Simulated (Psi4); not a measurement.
**MoCl4O (SMILES O=[Mo](Cl)(Cl)(Cl)Cl) at HF/def2-SVP (core potential)**

What is the energy change on altering one bond length of MoCl4O at HF/def2-SVP (core potential)? The job is set up through a Python script.

The calculation is run with Psi4 1.11.

20 further runs of the same task are left out: 18 that didn't finish, 2 set aside as unsound or not needed. Runs told in other sessions of the task aren't counted.

## (1) The structure to begin with

MoCl4O has 6 atoms, charge 0, and is taken as a singlet. As SMILES, `O=[Mo](Cl)(Cl)(Cl)Cl`. The coordinates come from a PBE0-D4/def2-TZVP relaxation.

Bond lengths: O1–Mo2 1.667 Å, Mo2–Cl3 2.233 Å, Mo2–Cl4 2.233 Å, Mo2–Cl5 2.374 Å, Mo2–Cl6 2.233 Å. Angles: O1–Mo2–Cl3 92.8°, O1–Mo2–Cl4 92.8°, O1–Mo2–Cl5 179.9°, O1–Mo2–Cl6 92.7°, Cl3–Mo2–Cl4 119.7°, Cl3–Mo2–Cl5 87.3°, Cl3–Mo2–Cl6 119.8°, Cl4–Mo2–Cl5 87.3°, Cl4–Mo2–Cl6 119.8°, Cl5–Mo2–Cl6 87.2°.

## (2) A single-point energy at HF/def2-SVP (core potential)

Contents of cl4moo.py:

```python
import psi4

psi4.set_memory('2200 MB')
psi4.set_num_threads(1)
psi4.set_output_file('run.log', False)

molecule = psi4.geometry("""
0 1
O
Mo 1 1.666553
Cl 2 2.233088 1 92.75295
Cl 2 2.232992 1 92.76733 3 119.95731
Cl 2 2.373736 4 87.27718 1 -179.95609
Cl 2 2.233276 1 92.71211 3 -120.03774
units angstrom
symmetry c1
no_reorient
no_com
""")

psi4.set_options({
    'puream': True,
    'e_convergence': 1e-09,
    'd_convergence': 1e-08,
    'scf_type': 'pk',
})

energy_value, wavefunction = psi4.energy("scf/def2-SVP", molecule=molecule, return_wfn=True)
psi4.oeprop(wavefunction, "DIPOLE", "MAYER_INDICES", "QUADRUPOLE")
print(f'total energy {energy_value:.8f} hartree = {energy_value * 27.211386:.5f} eV')
```

On the command line:

```bash
python cl4moo.py
```

run.log:

```text
[...]
    !!!  WARNING: ECP capability is in beta. Please check occupations closely.  !!!
[...]
  Running in c1 symmetry.
[...]
  Nuclear repulsion =  614.411566815787296
[...]
  Multiplicity = 1
[...]
  Nalpha       = 45
  Nbeta        = 45
[...]
    Number of basis functions: 117
[...]
   @RHF iter   1: -1979.11292823632903    4.47554e-02   9.50267e-03 DIIS/ADIIS
[...]
   @RHF iter  18: -1979.79390415329317   -1.90994e-11   9.90010e-09 DIIS
[...]
    Orbital Energies [Eh]
    ---------------------
    Doubly Occupied:
       1A   -104.852516     2A   -104.852466     3A   -104.852360
       4A   -104.774819     5A    -20.688295     6A    -10.616595
       7A    -10.616547     8A    -10.616439     9A    -10.538836
      10A     -8.090824    11A     -8.090775    12A     -8.090668
      13A     -8.088266    14A     -8.088218    15A     -8.088111
      16A     -8.087528    17A     -8.087479    18A     -8.087371
      19A     -8.012696    20A     -8.011005    21A     -8.011003
      22A     -3.323837    23A     -2.172257    24A     -2.147475
      25A     -2.147470    26A     -1.314152    27A     -1.142105
      28A     -1.127186    29A     -1.127087    30A     -1.061906
      31A     -0.692244    32A     -0.652150    33A     -0.652137
      34A     -0.606100    35A     -0.606026    36A     -0.592336
[...]
  @RHF Final Energy: -1979.79390415329317
   => Energetics <=
    Nuclear Repulsion Energy =            614.4115668157872960
    One-Electron Energy =               -3982.2737089739780458
    Two-Electron Energy =                1388.0682380048974665
    Total Energy =                      -1979.7939041532931697
[...]
 Multipole Moments:
 ------------------------------------------------------------------------------------
     Multipole            Electronic (a.u.)      Nuclear  (a.u.)        Total (a.u.)
 ------------------------------------------------------------------------------------
 L = 1.  Multiply by 2.5417464519 to convert [e a0] to [Debye]
 Dipole X            :          0.0132110           -0.0110735            0.0021375
 Dipole Y            :         -0.0053926            0.0048379           -0.0005546
 Dipole Z            :        -16.6136361           16.0846929           -0.5289432
 Magnitude           :                                                    0.5289479
 L = 2.  Multiply by 1.3450342976 to convert [e a0^2] to [Debye ang]
 Quadrupole XX       :       -510.7434827          453.1018224          -57.6416603
 Quadrupole XY       :          0.2615119           -0.2574588            0.0040531
[...]
```

The script printed:

```text
total energy -1979.79390415 hartree = -53872.93613 eV
```

Wall time 5.7 s (1 thread of AMD EPYC 9R45 (Zen 5), shared host); peak memory 0.53 GiB.

## (3) The distorted shape: energy and forces at HF/def2-SVP (core potential)

Contents of cl4moo.xyz:

```xyz
6
Cl4MoO
O     -1.315699    -3.158203     1.502876
Mo    -0.728659    -1.750223     0.831776
Cl     1.396581    -2.359933     1.145286
Cl    -1.716249    -2.146553    -1.131344
Cl     0.775250     1.861870    -0.884910
Cl    -1.753229    -0.473773     2.351136
```

Contents of job.py:

```python
import psi4

psi4.set_memory(2200000000)
psi4.set_num_threads(1)
psi4.set_output_file('output.dat', False)

with open('cl4moo.xyz') as f:
    atoms = ''.join(f.readlines()[2:])
mol = psi4.geometry('0 1\n' + atoms + 'symmetry c1')

psi4.set_options({
    'basis': 'def2-SVP',
    'puream': True,
    'e_convergence': 1e-09,
    'd_convergence': 1e-08,
    'scf_type': 'pk',
})

result, w = psi4.gradient("hf", return_wfn=True)
psi4.oeprop(w, "DIPOLE", "LOWDIN_CHARGES", "MAYER_INDICES", title="HF")
print('gradient / Eh bohr^-1')
print(result.np.round(6))
print(f'energy = {w.energy():.10f} Eh')
```

On the command line:

```bash
python job.py
```

output.dat (excerpt; [...] marks lines left out):

```text
[...]
    !!!  WARNING: ECP capability is in beta. Please check occupations closely.  !!!
[...]
  Running in c1 symmetry.
[...]
  Nuclear repulsion =  537.962432045785249
[...]
  Multiplicity = 1
[...]
  Nalpha       = 45
  Nbeta        = 45
[...]
    Number of basis functions: 117
[...]
   @RHF iter   1: -1978.85750904808287   -3.33319e-01   1.00798e-02 ADIIS/DIIS
[...]
   @RHF iter  33: -1979.64888433603346   -5.57066e-11   7.33616e-09 DIIS
[...]
  @RHF Final Energy: -1979.64888433603346
   => Energetics <=
    Nuclear Repulsion Energy =            537.9624320457852491
    One-Electron Energy =               -3827.4461811816604495
    Two-Electron Energy =                1309.8348647998418528
    Total Energy =                      -1979.6488843360334613
[...]
  -Total Gradient:
     Atom            X                  Y                   Z
    ------   -----------------  -----------------  -----------------
       1       -0.039270401617    -0.094043375355     0.044959766651
       2        0.045019033235     0.107822765966    -0.051529055313
       3        0.006522426501    -0.017288182852     0.008321164020
       4       -0.011391981206    -0.016033243121    -0.004772610737
       5        0.010803276660     0.025969272686    -0.012320024587
       6       -0.011682353550    -0.006427237345     0.015340759948
[...]
 Multipole Moments:
 ------------------------------------------------------------------------------------
     Multipole            Electronic (a.u.)      Nuclear  (a.u.)        Total (a.u.)
 ------------------------------------------------------------------------------------
 L = 1.  Multiply by 2.5417464519 to convert [e a0] to [Debye]
 Dipole X            :        -13.3187901           11.4695153           -1.8492748
 Dipole Y            :        -31.9881603           27.5458939           -4.4422664
 Dipole Z            :         15.2085376          -13.0980135            2.1105241
 Magnitude           :                                                    5.2543182
[...]
```

The script printed:

```text
gradient / Eh bohr^-1
[[-0.03927  -0.094043  0.04496 ]
 [ 0.045019  0.107823 -0.051529]
 [ 0.006522 -0.017288  0.008321]
 [-0.011392 -0.016033 -0.004773]
 [ 0.010803  0.025969 -0.01232 ]
 [-0.011682 -0.006427  0.015341]]
energy = -1979.6488843360 Eh
```

Wall time 9.9 s (1 thread of AMD EPYC 9R45 (Zen 5), shared host); peak memory 0.55 GiB.

## (4) Summary of results

Level: HF/def2-SVP (core potential).

| quantity | value |
| --- | --- |
| first shape: total energy | -1979.79390 Eh |
| first shape: dipole moment | 1.34 D |
| first shape: HOMO energy | -11.96 eV |
| first shape: LUMO energy | -1.96 eV |
| first shape: HOMO–LUMO gap | 10.01 eV |
| distorted shape: total energy | -1979.64888 Eh |
| distorted shape: dipole moment | 13.36 D |
| distorted shape: HOMO energy | -7.54 eV |
| distorted shape: LUMO energy | -3.95 eV |
| distorted shape: HOMO–LUMO gap | 3.59 eV |
| distorted shape: largest force on an atom | 6.567 eV/Å |
| energy change with the Mo2–Cl5 bond stretched from 2.374 to 4.273 Å | 3.946 eV |

What this shows: One bond (distorted shape) is far stretched, which a spin-restricted single reference describes badly; a broken-symmetry solution may lie lower. With the Mo2–Cl5 bond stretched from 2.374 to 4.273 Å the energy rises by 3.95 eV (91 kcal/mol). The first shape isn't relaxed at this level, so the change isn't measured from a minimum. A restricted reference can't describe the breaking bond well at this length. 
